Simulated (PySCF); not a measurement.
**GeHBr (SMILES [GeH][Br]) at B3LYP/STO-6G**

What is the vertical singlet–triplet gap of GeHBr at B3LYP/STO-6G? The job is set up through a Python script.

The calculation is run with PySCF 2.14.0.

12 further runs of the same task are left out: 3 that didn't finish, 9 set aside as unsound or not needed.

**1. Starting point**

GeHBr: 3 atoms, total charge 0, spin state singlet. SMILES: `[GeH][Br]`. Geometry: relaxed at PBE0-D4/def2-TZVP.

Bond lengths: Ge1–Br2 2.339 Å, Ge1–H3 1.598 Å. Angles: Br2–Ge1–H3 93.3°.

**2. The energy at B3LYP/STO-6G**

File input.py:

```python
from pyscf import gto, dft

molecule = gto.M(
    atom='Ge 0.359400 -0.859900 0.094000; Br 0.673600 1.417200 0.525900; H -1.044000 -0.622200 -0.633200',
    basis='sto-6g',
    verbose=3,
    max_memory=1860,
)

myscf = dft.RKS(molecule, xc='b3lyp')
myscf.grids.level = 5
myscf.conv_tol = 1e-10
myscf.kernel()
if not myscf.converged:
    myscf = myscf.newton().run(myscf.mo_coeff, myscf.mo_occ)

e_tot = myscf.e_tot
print(f'total energy: {e_tot:.8f} hartree')
```

Run with:

```bash
$ OMP_NUM_THREADS=1 python input.py
```

Log:

```text
converged SCF energy = -4627.2001323543
total energy: -4627.20013235 hartree
```

It took 6.3 s on 1 thread of Arm Neoverse V1, shared host; peak memory 0.25 GiB.

**3. The triplet, same level**

File job.py:

```python
from pyscf import gto, dft

mol = gto.Mole()
mol.atom = '''
Ge       0.359400      -0.859900       0.094000
Br       0.673600       1.417200       0.525900
H       -1.044000      -0.622200      -0.633200
'''
mol.verbose = 4
mol.basis = 'sto-6g'
mol.spin = 2
mol.max_memory = 1860
mol.build()

calc0 = dft.UKS(mol, xc='b3lyp')
calc0.grids.level = 5
calc0.conv_tol = 1e-10
calc0.kernel()
if not calc0.converged:
    calc0 = calc0.newton().run(calc0.mo_coeff, calc0.mo_occ)

e_tot = calc0.e_tot
print('Final energy', e_tot)
```

Run with:

```bash
$ OMP_NUM_THREADS=1 python job.py
```

Log:

```text
PySCF version 2.14.0

[INPUT] num. atoms = 3
[INPUT] num. electrons = 68
[INPUT] charge = 0
[INPUT] spin (= nelec alpha-beta = 2S) = 2
[INPUT] symmetry False subgroup None
[INPUT] Mole.unit = angstrom
[INPUT] Symbol           X                Y                Z      unit          X                Y                Z       unit  Magmom
[INPUT]  1 Ge     0.359400000000  -0.859900000000   0.094000000000 AA    0.679167569169  -1.624975494513   0.177634255709 Bohr   0.0
[INPUT]  2 Br     0.673600000000   1.417200000000   0.525900000000 AA    1.272919517507   2.678119863734   0.993806968909 Bohr   0.0
[INPUT]  3 H     -1.044000000000  -0.622200000000  -0.633200000000 AA   -1.972874074046  -1.175787594704  -1.196574582075 Bohr   0.0

nuclear repulsion = 270.365367795321
number of shells = 17
number of NR pGTOs = 222
number of NR cGTOs = 37
basis = sto-6g
ecp = {}

[... 34 lines left out ...]
WARN: HOMO -0.42976164140887 >= LUMO -0.546499251394155
[... 9 lines left out ...]
WARN: HOMO -0.102683081955637 >= LUMO -0.106703405015551
[... 5 lines left out ...]
WARN: HOMO -0.0860499291062974 >= LUMO -0.0881540428942801
[... 34 lines left out ...]
converged SCF energy = -4627.14768272832  <S^2> = 2.0013793  2S+1 = 3.0009194
Final energy -4627.147682728316
```

It took 9.6 s on 1 thread of Arm Neoverse V1, shared host; peak memory 0.26 GiB.

**4. Results**

At B3LYP/STO-6G:

```
                                        quantity           value
                           singlet: total energy  -4627.20013 Eh
                          singlet: dipole moment          1.24 D
                            singlet: HOMO energy        -3.52 eV
                            singlet: LUMO energy        -0.28 eV
                          singlet: HOMO–LUMO gap         3.24 eV
                           triplet: total energy  -4627.14768 Eh
                          triplet: dipole moment          1.32 D
     triplet: HOMO energy (highest over α and β)        -2.54 eV
      triplet: LUMO energy (lowest over α and β)        -2.14 eV
                                   triplet: ⟨S²⟩           2.001
vertical energy of the triplet above the singlet        1.427 eV
```

What this shows: At this shape the triplet lies 1.43 eV (33 kcal/mol) above the singlet. In a minimal basis such a difference can be off by several eV, whatever the method. Mulliken charges (triplet) run from -0.12 on Br2 to +0.19 on Ge1; they depend strongly on the basis.
